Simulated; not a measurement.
# Cl on a two-dimensional sheet of ZrSe₂ of the 1H type: a probe moved over the surface at fixed height, part 2 of 2

Aim: map the energy of Cl on a two-dimensional sheet of ZrSe₂ of the 1H type (3 atoms of substrate and one adsorbate in a 1 × 1 cell) over two coordinates, and find its wells, ridges and stiffness.

DFT PBE+D3(BJ), scalar-relativistic, plane waves, PAW. The steps go on from the part before.

### Step 9. Point (1/6, 2/6) of the map's two axes

File input.yaml:

```yaml
crystal:
  lattice:
    - [3.6643111555, 0.0, 0.0]
    - [-1.8321555777, 3.1733865481, 0.0]
    - [0.0, 0.0, 20.6858893648]
  atoms:
    - { symbol: Zr, position: [0.0, 0.0, 0.2752090849] }
    - { symbol: Se, position: [0.3333333333, 0.6666666667, 0.3570496407] }
    - { symbol: Se, position: [0.3333333333, 0.6666666667, 0.1933685291] }
    - { symbol: Cl, position: [0.5, 1.0, 0.5165786772], spin: 1.0 }
basis:
  ecutwfc: 420
kpoints:
  mp_grid: { grid: [9, 9, 1] }
hamiltonian:
  xc: pbe
  pseudopotentials: { kind: paw, paw: { folder: soft_1 } }
  dispersion: d3bj
scf:
  occupations: { method: gaussian, width: 0.05 }
output:
  forces: true
  eigenvalues: true
  populations: true
magnetization:
  spin_polarized: true
efield:
  axis: 3
  dipole_correction: true
  ramp_width: 0.04
```

Command:

```
> dft run input.yaml --threads 1 --pin off --max-ram 3072MiB --backend cpu --events-out ev --progress --plain --runs-dir out
```

Standard output, shortened:

```text
[...]
SCF converged after 13 iterations
Magnetization: 0.9982 μB (25.9991 up, 25.0009 down)
Absolute magnetization: 1.0226 μB (∫|ρ↑−ρ↓|, with the PAW one-centre terms)
Spin contamination: 0.0028 ħ² per cell (⟨S²⟩ above its minimum at these occupations)
Per-site moments (μB) at R_I (Å): [(-0.004093889115461383, 1.117698959277611), (0.04845144296486461, 1.117698959277611), (0.03913960588595883, 1.117698959277611), (0.8570550979045669, 1.4294735832025365)]
Free energy (F): -16205.150959 eV
[...]
E sigma→0 (E₀):  -16205.148628 eV
Entropy (-TS):   -0.004664 eV (-1.166 meV/atom)
Fermi energy:    -1.451221 eV
Dipole field:    D = -0.104299 V/Å  (p = -0.138646 e·Å, saw-weighted, corrected)
Work function:   Φ+ = 8.1738 eV   Φ− = 6.0162 eV
Levels:          The Fermi level and band energies are counted from a zero that moves with the ramp; work functions are not
[...]
--- Forces (eV/Å), atoms counted from 1 ---
  atom   1  Zr    -0.00000000    -0.02890675     0.23815208
  atom   2  Se    -0.00000000    -0.01193284    -0.06464035
  atom   3  Se     0.00000000     0.01871184    -0.03258906
  atom   4  Cl     0.00000000     0.02212732    -0.14092512
[...]
--- Band table (eV; the first three rows and the last of 50) ---
[...]
--- Löwdin populations: 4 sites ---
  site symbol       q [e]    m [muB]
     0     Zr     11.3298    -0.0131
     1     Se     16.1659     0.0666
     2     Se     16.2655     0.0615
     3     Cl      7.0853     0.8837
  spilling = 0.003009 (of n_electrons = 51.000000)
```

It took 62 s on 1 thread of Arm Neoverse V1, shared host; peak memory 0.61 GiB.

From the log: work function 8.17 eV (top face), 6.02 eV (bottom face); dipole along +c -0.139 e·Å per cell.

### Step 10. Variant: n_extra_bands 32, ecutwfc left out

input.yaml: that of step 9 with these lines changed.

```diff
@@ -10,4 +10,2 @@
     - { symbol: Cl, position: [0.5, 1.0, 0.5165786772], spin: 1.0 }
-basis:
-  ecutwfc: 420
 kpoints:
@@ -20,2 +18,3 @@
   occupations: { method: gaussian, width: 0.05 }
+  n_extra_bands: 32
 output:
@@ -23,3 +22,2 @@
   eigenvalues: true
-  populations: true
 magnetization:
```

Command:

```
> dft run input.yaml --threads 1 --pin off --max-ram 3072MiB --backend cpu --events-out ev --progress --plain --runs-dir out
```

Standard output, shortened:

```text
Warning: RAYON_NUM_THREADS=1 ignored (pool sized by the plan → 1); use --threads N
scf.n_extra_bands = 32 over 26 filled bands (N_el = 51.0): the run solves 58 bands
[...]
[... 5 set-up lines as earlier in the session ...]
[...]
Crystal: 4 atoms, lattice volume = 240.541 Å³
Basis set: ecut = 420 eV, 4665 PW (Γ), exchange–correlation on 50×50×288 points (8 copies of the dense FFT grid, shifted against one another)
Bands: 58, of which v1, the nominal top of the filled ones, is band 26 counted from 1 (25 counted from 0)
Symmetry: 2 space group operations
k-points: 25 of 81 (time reversal used)
[...]
Starting moments: Σ|m| = 1 μB on 1 of 4 sites
[...]
Absolute magnetization: 1.0226 μB (∫|ρ↑−ρ↓|, with the PAW one-centre terms)
Spin contamination: 0.0028 ħ² per cell (⟨S²⟩ above its minimum at these occupations)
Per-site moments (μB) at R_I (Å): [(-0.00409258405483807, 1.117698959277611), (0.04845809352877925, 1.117698959277611), (0.03914586905994303, 1.117698959277611), (0.8570322690158622, 1.4294735832025365)]
Free energy (F): -16205.150959 eV
[...]
E sigma→0 (E₀):  -16205.148627 eV
Entropy (-TS):   -0.004664 eV (-1.166 meV/atom)
Fermi energy:    -1.451231 eV
Dipole field:    D = -0.104400 V/Å  (p = -0.138781 e·Å, saw-weighted, corrected)
Work function:   Φ+ = 8.1749 eV   Φ− = 6.0152 eV
Levels:          The Fermi level and band energies are counted from a zero that moves with the ramp; work functions are not
[...]
--- Forces (eV/Å), atoms counted from 1 ---
  atom   1  Zr    -0.00000000    -0.02890481     0.23812866
  atom   2  Se    -0.00000000    -0.01192866    -0.06463342
  atom   3  Se     0.00000000     0.01870911    -0.03255614
  atom   4  Cl     0.00000000     0.02212515    -0.14093954
[...]
--- Band table (eV; the first three rows and the last of 50) ---
[...]
```

Wall time 87 s (1 thread of Arm Neoverse V1, shared host); peak memory 0.83 GiB.

| run | ending | energy change | gap (eV) | abs. moment (μB) | force (eV/Å) | cycles | time |
| --- | --- | --- | --- | --- | --- | --- | --- |
| step 9 | converged | 0 | 0.00 | 1.02 | 0.24 | 13 | 62 s |
| variant | converged | 0.0 meV/atom | 0.00 | 1.02 | 0.24 | 12 | 87 s |

Same state: the changed band count leaves the energy within 0.5 meV/atom. Cost: 12 SCF cycles against 13.

### Step 11. The run at (3/6, 2/6) of the map's two axes

input.yaml: that of step 9 with these lines changed.

```diff
@@ -9,3 +9,3 @@
     - { symbol: Se, position: [0.3333333333, 0.6666666667, 0.1933685291] }
-    - { symbol: Cl, position: [0.5, 1.0, 0.5165786772], spin: 1.0 }
+    - { symbol: Cl, position: [0.8333333333, 1.0, 0.5165786772], spin: 1.0 }
 basis:
```

Command:

```
> dft run input.yaml --threads 1 --pin off --max-ram 3072MiB --backend cpu --events-out ev --progress --plain --runs-dir out
```

Standard output, shortened:

```text
[...]
SCF converged after 12 iterations
Magnetization: 0.9840 μB (25.9920 up, 25.0080 down)
Absolute magnetization: 1.0060 μB (∫|ρ↑−ρ↓|, with the PAW one-centre terms)
Spin contamination: 0.0042 ħ² per cell (⟨S²⟩ above its minimum at these occupations)
Per-site moments (μB) at R_I (Å): [(-0.00406717350586911, 1.1176989592218591), (0.03732749233937394, 1.1176989592218591), (0.03196141528857095, 1.1176989592218591), (0.8776702997857783, 1.51152835164375)]
Free energy (F): -16205.152733 eV
[...]
E sigma→0 (E₀):  -16205.150708 eV
Entropy (-TS):   -0.004051 eV (-1.013 meV/atom)
Fermi energy:    -1.511882 eV
Dipole field:    D = -0.104625 V/Å  (p = -0.139080 e·Å, saw-weighted, corrected)
Work function:   Φ+ = 8.2400 eV   Φ− = 6.0757 eV
Levels:          The Fermi level and band energies are counted from a zero that moves with the ramp; work functions are not
[...]
--- Forces (eV/Å), atoms counted from 1 ---
  atom   1  Zr    -0.00153178    -0.00696773     0.22428075
  atom   2  Se    -0.01039014    -0.00583054    -0.06586003
  atom   3  Se     0.00913033     0.00644124    -0.03008728
  atom   4  Cl     0.00279225     0.00635755    -0.12832191
[...]
--- Band table (eV; the first three rows and the last of 82) ---
[...]
--- Löwdin populations: 4 sites ---
  site symbol       q [e]    m [muB]
     0     Zr     11.3255    -0.0113
     1     Se     16.1712     0.0523
     2     Se     16.2664     0.0505
     3     Cl      7.0836     0.8929
  spilling = 0.003006 (of n_electrons = 51.000000)
```

Run time: 86 s. Hardware: 1 thread of Arm Neoverse V1, shared host; peak memory 0.73 GiB.

This gives work function 8.24 eV (top face), 6.08 eV (bottom face); dipole along +c -0.139 e·Å per cell.

### Step 12. Variant: starting moments, pseudopotentials.kind nc, pseudopotentials.accuracy standard, dr2_threshold 1.0e-11, ecutwfc left out, folder left out

File input.yaml:

```yaml
crystal:
  lattice:
    - [3.6643111555, 0.0, 0.0]
    - [-1.8321555777, 3.1733865481, 0.0]
    - [0.0, 0.0, 20.6858893648]
  atoms:
    - { symbol: Zr, position: [0.0, 0.0, 0.2752090849] }
    - { symbol: Se, position: [0.3333333333, 0.6666666667, 0.3570496407] }
    - { symbol: Se, position: [0.3333333333, 0.6666666667, 0.1933685291] }
    - { symbol: Cl, position: [0.8333333333, 1.0, 0.5165786772], spin: -1.0 }
kpoints:
  mp_grid: { grid: [9, 9, 1] }
hamiltonian:
  xc: pbe
  pseudopotentials: { kind: nc, accuracy: standard }
  dispersion: d3bj
scf:
  occupations: { method: gaussian, width: 0.05 }
  convergence: { dr2_threshold: 1.0e-11 }
output:
  forces: true
  eigenvalues: true
magnetization:
  spin_polarized: true
efield:
  axis: 3
  dipole_correction: true
  ramp_width: 0.04
```

Command:

```
> dft run input.yaml --threads 1 --pin off --max-ram 3072MiB --backend cpu --events-out ev --progress --plain --runs-dir out
```

Standard output, shortened:

```text
Warning: RAYON_NUM_THREADS=1 ignored (pool sized by the plan → 1); use --threads N
[...]
Pseudopotentials: kind: nc
Pseudopotential: Zr, nc, valence charge 12, recommended cutoff 897.975746 eV (normal), Zr.nc.paw (PseudoDojo's, or run here from an input of PseudoDojo's; its table is named by hamiltonian.pseudopotentials.accuracy)
Pseudopotential: Se, nc, valence charge 16, recommended cutoff 1170.089609 eV (normal), Se.nc.paw (PseudoDojo's, or run here from an input of PseudoDojo's; its table is named by hamiltonian.pseudopotentials.accuracy)
Pseudopotential: Cl, nc, valence charge 7, recommended cutoff 789.130201 eV (normal), Cl.nc.paw (PseudoDojo's, or run here from an input of PseudoDojo's; its table is named by hamiltonian.pseudopotentials.accuracy)
[... 1 set-up line as earlier in the session ...]
[...]
Crystal: 4 atoms, lattice volume = 240.541 Å³
[...]
Absolute magnetization: 1.0054 μB (∫|ρ↑−ρ↓|)
Spin contamination: 0.0045 ħ² per cell (⟨S²⟩ above its minimum at these occupations)
Per-site moments (μB) at R_I (Å): [(0.003693433194447711, 1.1176989592218591), (-0.03634059279136488, 1.1176989592218591), (-0.031107535471348438, 1.1176989592218591), (-0.8798525373278024, 1.51152835164375)]
Free energy (F): -8425.304904 eV
[...]
E sigma→0 (E₀):  -8425.302885 eV
Entropy (-TS):   -0.004040 eV (-1.010 meV/atom)
Fermi energy:    -1.294261 eV
Dipole field:    D = -0.103338 V/Å  (p = -0.137368 e·Å, saw-weighted, corrected)
Work function:   Φ+ = 8.2268 eV   Φ− = 6.0892 eV
Levels:          The Fermi level and band energies are counted from a zero that moves with the ramp; work functions are not
[...]
--- Forces (eV/Å), atoms counted from 1 ---
  atom   1  Zr    -0.00154227    -0.00695682     0.22275558
  atom   2  Se    -0.01039050    -0.00592124    -0.05953264
  atom   3  Se     0.00918167     0.00653344    -0.03586700
  atom   4  Cl     0.00275114     0.00634462    -0.12735577
[...]
--- Band table (eV; the first three rows and the last of 82) ---
[...]
```

It took 6 min on 1 thread of Arm Neoverse V1, shared host; peak memory 2 GiB.

| run | ending | energy change | gap (eV) | abs. moment (μB) | force (eV/Å) | cycles | time |
| --- | --- | --- | --- | --- | --- | --- | --- |
| step 11 | converged | - | 0.00 | 1.01 | 0.22 | 12 | 86 s |
| variant | converged | not comparable | 0.00 | 1.01 | 0.22 | 18 | 6 min |

Cost: 18 SCF cycles against 12, 6 min against 86 s.

### Step 13. The map

10 points were computed, 26 more follow by symmetry. Energies in meV, from the lowest computed point:

```csv
"position of Cl4 along the second surface vector, from above Se2 ↓, position of Cl4 along the first surface vector, from above Se2 →",0/6,1/6,2/6,3/6,4/6,5/6
5/6,22.8,11.7,3.1,3.1,11.7,22.8
4/6,11.3,3.1,0.0,3.1,11.3,16.7
3/6,6.2,3.1,3.1,6.2,9.9,9.9
2/6,11.3,11.7,11.3,9.9,8.9,9.9
1/6,22.8,22.8,16.7,9.9,9.9,16.7
0/6,28.9,22.8,11.3,6.2,11.3,22.8
```

Energy (meV) at eleven even steps along the easiest path on the interpolated surface, from (2/6, 4/6) of the map's two axes: 0.0, 2.6, 7.4, 9.0, 9.0, 8.9, 7.7, 5.6, 3.0, 1.0, 0.0.

### Step 14. What came out

What follows sums up all 2 parts.

```
                                                                                                                                                                    quantity                                                        value
                                                                                                                                                                lowest point         a threefold hollow, (2/6, 4/6) of the map's two axes
                                                                                                                                                      highest computed point  (0/6, 0/6) of the map's two axes, 28.9 meV above the lowest
                                                                                                                                                         time for all points                              11 min on 1 thread, shared host
                                                                                                       step 10, run with n_extra_bands 32, ecutwfc left out (against step 9)                                                 0.0 meV/atom
step 12, run with starting moments, pseudopotentials.kind nc, pseudopotentials.accuracy standard, dr2_threshold 1.0e-11, ecutwfc left out, folder left out (against step 11)                                                    converged
```

What this shows: The lowest computed point is at a threefold hollow, (2/6, 4/6) of the map's two axes. The highest computed point, the top site over a surface Se atom, (0/6, 0/6) of the map's two axes, lies 28.9 meV above the lowest. On the interpolated surface the easiest way out of the lowest well to its copy in the next cell or period passes a barrier of about 9 meV. The host is rigid and the atom is kept to this plane, so wells and barriers of the map are not those of diffusion.
